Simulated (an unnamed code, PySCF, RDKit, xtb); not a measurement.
# Solving CH2GaN, step by step, part 2 of 2

Only the formula CH2GaN is given. Aim: find the structure of lowest free energy at 298.15 K, then its properties.

xtb, the unnamed code and PySCF; isolated molecules. The steps go on from the part before.

### 13 Frequencies after a tight-binding relaxation (GFN2-xTB)

File start.xyz:

```xyz
5
c195
C     -0.531713    -1.051782     0.011891
Ga     0.879983     1.761065    -0.132618
N      0.027253     0.069626    -0.045287
H     -0.550659    -1.668982     0.929213
H     -1.049593    -1.510978    -0.850490
```

The run is started by

```console
$ xtb start.xyz --gfn 2 --ohess tight
```

What it wrote (excerpt; [...] marks lines left out):

```text
* xtb version 6.7.1
[...]
          :  # basis functions                  20          :
[...]
          :  # electrons                        14          :
[...]
          :  Hamiltonian                  GFN2-xTB          :
[...]
          :  net charge                          0          :
          :  unpaired electrons                  0          :
[...]
   *** convergence criteria satisfied after 10 iterations ***
[...]
   *** GEOMETRY OPTIMIZATION CONVERGED AFTER 6 ITERATIONS ***
[...]
   *** convergence criteria satisfied after 3 iterations ***
[...]
         ::                     SUMMARY                     ::
         :::::::::::::::::::::::::::::::::::::::::::::::::::::
         :: total energy              -7.256557082592 Eh    ::
         :: gradient norm              0.000035493605 Eh/a0 ::
         :: HOMO-LUMO gap              2.204003828123 eV    ::
         ::.................................................::
         :: SCC energy                -7.341705713008 Eh    ::
         :: -> isotropic ES            0.017427782125 Eh    ::
         :: -> anisotropic ES          0.006298396125 Eh    ::
         :: -> anisotropic XC          0.010002373381 Eh    ::
         :: -> dispersion             -0.002219989073 Eh    ::
         :: repulsion energy           0.085148630416 Eh    ::
         :: add. restraining           0.000000000000 Eh    ::
         :: total charge               0.000000000000 e     ::
         :::::::::::::::::::::::::::::::::::::::::::::::::::::
[...]
         7        2.0000           -0.3165146              -8.6128 (HOMO)
         8                         -0.2355190              -6.4088 (LUMO)
[...]
     #   Z          covCN         q      C6AA      α(0)
     1   6          2.760     0.072    26.366     8.409
     2  31          0.807     0.263   323.206    45.988
     3   7          1.715    -0.351    29.859     8.082
     4   1          0.923     0.008     2.929     2.676
     5   1          0.923     0.008     2.929     2.676
[...]
          | TOTAL ENERGY               -7.256557082592 Eh   |
          | TOTAL ENTHALPY             -7.224657110385 Eh   |
          | TOTAL FREE ENERGY          -7.256785423822 Eh   |
          | GRADIENT NORM               0.000035497748 Eh/α |
[...]
```

### 14 Electronic excitations (TD-CAM-B3LYP/def2-SVPD)

An in-house driver calls PySCF's response routines at TD-CAM-B3LYP/def2-SVPD; it has no typed input.

What it wrote:

```text
coarse grid: 22664 points
cycle   1  E = -2018.5820925384  dE = -3.855e-01  |g| = 5.899e-01  |ddm| = 2.902e+00
cycle   2  E = -2018.4745757029  dE =  1.075e-01  |g| = 9.242e-01  |ddm| = 1.424e+00
cycle   3  E = -2018.6492903097  dE = -1.747e-01  |g| = 8.393e-02  |ddm| = 7.740e-01
cycle   4  E = -2018.6503026284  dE = -1.012e-03  |g| = 3.521e-02  |ddm| = 1.134e-01
cycle   5  E = -2018.6505014897  dE = -1.989e-04  |g| = 3.584e-03  |ddm| = 4.317e-02
cycle   6  E = -2018.6505053798  dE = -3.890e-06  |g| = 2.133e-03  |ddm| = 6.111e-03
final grid: 46240 points
cycle   7  E = -2018.6504999587  dE =  5.849e-08  |g| = 2.261e-03  |ddm| = 4.930e-03
cycle   8  E = -2018.6504989854  dE =  9.733e-07  |g| = 3.211e-03  |ddm| = 5.028e-03
cycle   9  E = -2018.6505012014  dE = -2.216e-06  |g| = 3.812e-04  |ddm| = 2.797e-03
cycle  10  E = -2018.6505012388  dE = -3.746e-08  |g| = 6.930e-05  |ddm| = 3.762e-04
cycle  11  E = -2018.6505012403  dE = -1.481e-09  |g| = 3.500e-05  |ddm| = 1.044e-04
cycle  12  E = -2018.6505012405  dE = -2.074e-10  |g| = 1.133e-06  |ddm| = 4.474e-05
converged SCF energy = -2018.6505012405

Static polarisability (au): isotropic 58.139, principal 43.945 47.970 82.502

Singlet excitations
state   eV       nm        f      main configurations
  1   2.7168    456.4   0.00000   H->L 0.89, H->L+3 0.10
  2   4.5659    271.5   0.10849   H-1->L 0.98
  3   4.9180    252.1   0.00000   H->L+3 0.87, H->L 0.10
  4   4.9954    248.2   0.15664   H->L+1 0.95
  5   5.6839    218.1   0.17016   H-1->L+1 0.86
  6   5.8513    211.9   0.05772   H->L+2 0.71, H->L+4 0.16, H-1->L+1 0.11
  7   6.8924    179.9   0.00042   H->L+4 0.71, H->L+2 0.18
  8   6.9142    179.3   0.13379   H-1->L+3 0.96

Triplet excitations (Tamm-Dancoff, eV): 2.3857 3.1454 3.7709
```

The roots found:

```tsv
excited state	energy (eV)	strength
1	2.717	0.0000
2	4.566	0.1085
3	4.918	0.0000
4	4.995	0.1566
5	5.684	0.1702
6	5.851	0.0577
7	6.892	0.0004
8	6.914	0.1338
```

### 15 NMR shieldings (GIAO PBE0/pcSseg-1)

An in-house driver calls PySCF's response routines at GIAO PBE0/pcSseg-1; it has no typed input.

What it wrote:

```text
coarse grid: 22664 points
cycle   1  E = -2018.2171436207  dE = -4.039e-01  |g| = 9.507e-01  |ddm| = 2.069e+00
cycle   2  E = -2017.9150143912  dE =  3.021e-01  |g| = 1.456e+00  |ddm| = 1.366e+00
cycle   3  E = -2018.2776821934  dE = -3.627e-01  |g| = 3.823e-01  |ddm| = 1.139e+00
cycle   4  E = -2018.3090164089  dE = -3.133e-02  |g| = 7.277e-02  |ddm| = 2.709e-01
cycle   5  E = -2018.3095569563  dE = -5.405e-04  |g| = 3.376e-02  |ddm| = 9.316e-02
cycle   6  E = -2018.3098670225  dE = -3.101e-04  |g| = 5.183e-03  |ddm| = 2.751e-02
cycle   7  E = -2018.3098715759  dE = -4.553e-06  |g| = 7.724e-04  |ddm| = 4.961e-03
final grid: 46240 points
cycle   8  E = -2018.3098720381  dE =  3.004e-07  |g| = 1.487e-03  |ddm| = 1.859e-03
cycle   9  E = -2018.3098705006  dE =  1.537e-06  |g| = 3.061e-03  |ddm| = 2.969e-03
cycle  10  E = -2018.3098724791  dE = -1.978e-06  |g| = 2.546e-04  |ddm| = 1.966e-03
cycle  11  E = -2018.3098724868  dE = -7.644e-09  |g| = 1.298e-05  |ddm| = 1.483e-04
cycle  12  E = -2018.3098724868  dE = -5.684e-11  |g| = 4.419e-06  |ddm| = 2.130e-05
converged SCF energy = -2018.3098724868

GIAO shielding tensors (ppm)
atom      isotropic    diamagn.    paramagn.     s11        s22        s33       span
  0 C       18.703     251.878    -233.175    -41.082    -23.090    120.283    161.365
  1 Ga    1680.375    2638.394    -958.019   1525.564   1540.349   1975.211    449.647
  2 N     -311.384     332.172    -643.556   -683.995   -256.028      5.872    689.867
  3 H       22.185      28.600      -6.416     20.866     21.266     24.423      3.558
  4 H       22.186      28.479      -6.293     20.867     21.268     24.422      3.555
```

Isotropic shieldings (absolute, not shifts):

```tsv
atoms	shielding (ppm)
C1	18.7
Ga2	1680.4
N3	-311.4
H4	22.18
H5	22.19
```

### 16 The cation at the same geometry (PBE0/def2-TZVPD)

File input.yaml:

```yaml
crystal:
  periodic: [false, false, false]
  atoms:
    - {symbol: C, position_ang: [-0.531713, -1.051782, 0.011891]}
    - {symbol: Ga, position_ang: [0.879983, 1.761065, -0.132618]}
    - {symbol: "N", position_ang: [0.027253, 0.069626, -0.045287]}
    - {symbol: H, position_ang: [-0.550659, -1.668982, 0.929213]}
    - {symbol: H, position_ang: [-1.049593, -1.510978, -0.850490]}
basis:
  gaussian: {orbitals: def2-TZVPD}
total_charge: 1
hamiltonian: {xc: {name: PBE0}}
magnetization: {spin_polarized: true, initial_magnetization: 1}
```

The run is started by

```console
$ dft run input.yaml --threads 1 --pin off --max-ram 2610MiB --events-out events.jsonl --progress --plain --runs-dir runs
```

What it wrote:

```text
Warning: RAYON_NUM_THREADS=1 ignored (pool sized by the plan → 1); use --threads N
[... 2 set-up lines as earlier in the session ...]
  parameter a = 0.25
  parameter kappa = 0.804
  parameter beta = 0.06672455060314922
  exchange = (1 - a)*pbe_x(kappa = kappa, mu = beta*pi^2/3) + a*exact_x
  correlation = pbe_c(beta = beta)
879 factors; their error is unknown
mean field evaluation 1: about -54875.1211 eV, gradient 8.2e1 eV
mean field evaluation 2: about -54549.7698 eV, gradient 1.9e2 eV
mean field evaluation 4: about -54917.5774 eV, gradient 1.8e1 eV
mean field evaluation 8: about -54919.4702 eV, gradient 4.0e-1 eV
mean field evaluation 16: about -54919.6398 eV, gradient 3.1e-3 eV
mean field -54919.63978999 eV, -2018.2595364134 hartree, gradient 2.4e-5 eV, S^2 0.761770; 2 other end points of the search recorded, 0 dependent functions left out
reference -54919.63981723 eV, -2018.2595374144 hartree; 23, 22 occupied and 123, 124 virtual orbitals, 879 factors
Total energy: -54919.63981723 eV, -2018.2595374144 hartree
```

It took 9.3 s on 1 thread of Arm Neoverse V2, shared host.

Difference from the parent: 8.14 eV.

### 17 The anion at the same geometry (PBE0/def2-TZVPD)

File input.yaml:

```yaml
crystal:
  periodic: [false, false, false]
  atoms:
    - symbol: C
      position_ang: [-0.531713, -1.051782, 0.011891]
    - symbol: Ga
      position_ang: [0.879983, 1.761065, -0.132618]
    - symbol: "N"
      position_ang: [0.027253, 0.069626, -0.045287]
    - symbol: H
      position_ang: [-0.550659, -1.668982, 0.929213]
    - symbol: H
      position_ang: [-1.049593, -1.510978, -0.850490]
basis:
  gaussian:
    orbitals: def2-TZVPD
total_charge: -1
magnetization:
  spin_polarized: true
  initial_magnetization: 1
hamiltonian:
  xc: {name: PBE0}
scf:
  lower_state_search: off
```

The run is started by

```console
$ dft run input.yaml --threads 1 --pin off --max-ram 2610MiB --events-out events.jsonl --progress --plain --runs-dir runs
```

What it wrote (excerpt; [...] marks lines left out):

```text
Warning: RAYON_NUM_THREADS=1 ignored (pool sized by the plan → 1); use --threads N
[... 2 set-up lines as earlier in the session ...]
[...]
879 factors; their error is unknown
[...]
mean field -54927.88358455 eV, -2018.5624902755 hartree, gradient 5.1e-6 eV, S^2 0.761553; 0 other end points of the search recorded, 0 dependent functions left out
reference -54927.88361858 eV, -2018.5624915260 hartree; 24, 23 occupied and 122, 123 virtual orbitals, 879 factors
Total energy: -54927.88361858 eV, -2018.5624915260 hartree
Checks for a lower state left out: stability, starts, cluster_reference, orbital_swaps, neighbouring_geometries, increment
```

Run time: 4.5 s. Hardware: 1 thread of Arm Neoverse V2, shared host.

Parent less the species with the added electron: 0.10 eV.

### 18 The triplet at the same geometry (PBE0/def2-TZVPD)

File input.yaml:

```yaml
crystal:
  periodic: [false, false, false]
  atoms:
    - {symbol: C, position_ang: [-0.531713, -1.051782, 0.011891]}
    - {symbol: Ga, position_ang: [0.879983, 1.761065, -0.132618]}
    - {symbol: N, position_ang: [0.027253, 0.069626, -0.045287]}
    - {symbol: H, position_ang: [-0.550659, -1.668982, 0.929213]}
    - {symbol: H, position_ang: [-1.049593, -1.510978, -0.850490]}
basis:
  gaussian:
    orbitals: def2-TZVPD
magnetization:
  spin_polarized: true
  initial_magnetization: 2
hamiltonian:
  xc: pbe0
```

The run is started by

```console
$ dft run input.yaml --threads 1 --pin off --max-ram 2610MiB --events-out events.jsonl --progress --plain --runs-dir runs
```

What it wrote (excerpt; [...] marks lines left out):

```text
Warning: RAYON_NUM_THREADS=1 ignored (pool sized by the plan → 1); use --threads N
[... 7 set-up lines as earlier in the session ...]
879 factors; their error is unknown
mean field evaluation 1: about -54906.1657 eV, gradient 5.7e1 eV
mean field evaluation 2: about -54701.1968 eV, gradient 1.5e2 eV
mean field evaluation 4: about -54918.6974 eV, gradient 2.9e1 eV
mean field evaluation 8: about -54925.4200 eV, gradient 1.5e0 eV
mean field evaluation 16: about -54925.6148 eV, gradient 5.1e-4 eV
mean field evaluation 32: about -54925.4492 eV, gradient 2.1e0 eV
mean field -54925.61475712 eV, -2018.4791124054 hartree, gradient 5.4e-5 eV, S^2 2.008532; 4 other end points of the search recorded, 0 dependent functions left out
reference -54925.61478708 eV, -2018.4791135065 hartree; 24, 22 occupied and 122, 124 virtual orbitals, 879 factors
Total energy: -54925.61478708 eV, -2018.4791135065 hartree
```

Run time: 8.7 s. Hardware: 1 thread of Arm Neoverse V2, shared host.

It lies 2.17 eV above the singlet.

### 19 Stability of the closed-shell solution (PBE0/def2-SVP)

File calc.py:

```python
from pyscf import gto, dft

system = gto.M(
    atom='''
C       -0.531713      -1.051782       0.011891
Ga       0.879983       1.761065      -0.132618
N        0.027253       0.069626      -0.045287
H       -0.550659      -1.668982       0.929213
H       -1.049593      -1.510978      -0.850490
''',
    max_memory=1860,
    spin=0,
    verbose=3,
    basis='def2-svp',
)

mf = dft.RKS(system)
mf.xc = 'pbe0'
mf = mf.density_fit(auxbasis='def2-universal-jkfit')
mf.grids.level = 3
mf.max_cycle = 100
mf.kernel()
if not mf.converged:
    mf = mf.newton().run(mf.mo_coeff, mf.mo_occ)

energy = mf.e_tot
print('Final energy', energy)
mo_i, mo_e, stable_i, stable_e = mf.stability(internal=True, external=True, return_status=True)
print('stable: internal', stable_i, 'external', stable_e)
```

The run is started by

```console
$ OMP_NUM_THREADS=1 python calc.py
```

What it wrote:

```text
converged SCF energy = -2018.20639130243
Final energy -2018.2063913024322
<class 'pyscf.df.df_jk.DFRKS'> wavefunction is stable in the internal stability analysis
<class 'pyscf.df.df_jk.DFRKS'> wavefunction is stable in the real -> complex stability analysis
<class 'pyscf.df.df_jk.DFRKS'> wavefunction is stable in the RHF/RKS -> UHF/UKS stability analysis
stable: internal True external True
```

### 20 What came out

This closing draws on all 2 parts.

| quantity | value |
| --- | --- |
| lowest structure found | C=[N][Ga], singlet, C2v |
| next finalist | [CH-]1[NH][Ga+]1, singlet, 12.2 kcal/mol higher in G |
| share at equilibrium, among the finalists | 100.0 % |
| funnel | 19 starts, 9 minima at GFN2-xTB, 7 screening runs, 3 relaxed, 3 ranked |
| harmonic wavenumbers, lowest and highest (B3LYP/6-31G*) | 61 and 2984 cm⁻¹ |
| rotational constants, same geometry | 9.719, 0.1163, 0.1149 cm⁻¹ |
| dipole moment (PBE0/def2-TZVPD) | 0.78 D |
| HOMO energy (PBE0/def2-TZVPD) | -6.18 eV |
| LUMO energy (PBE0/def2-TZVPD) | -1.78 eV |
| HOMO–LUMO gap (PBE0/def2-TZVPD) | 4.40 eV |
| lowest excitation (TD-CAM-B3LYP/def2-SVPD) | 2.72 eV (f = 0.000) |
| strongest of the states computed, same level | 5.68 eV (f = 0.170) |
| lowest triplet excitation, same level, Tamm-Dancoff | 2.39 eV |
| vertical ionisation energy | 8.14 eV |
| vertical electron affinity | 0.10 eV |
| vertical triplet less singlet | +2.17 eV |

**Reading.** The lowest structure found is `C=[N][Ga]`. Among the finalists first place is clear (12.2 kcal/mol); structures outside the list aren't covered. GFN2-xTB, HF/STO-3G, r2SCAN-D4/def2-SVP, B3LYP/6-31G*, HF/def2-TZVPP and MP2/def2-TZVPP already put its bonding pattern lowest among the structures in one piece. The search is not exhaustive (a finite list of starts, one conformer a finalist), so a lower isomer can't be ruled out.
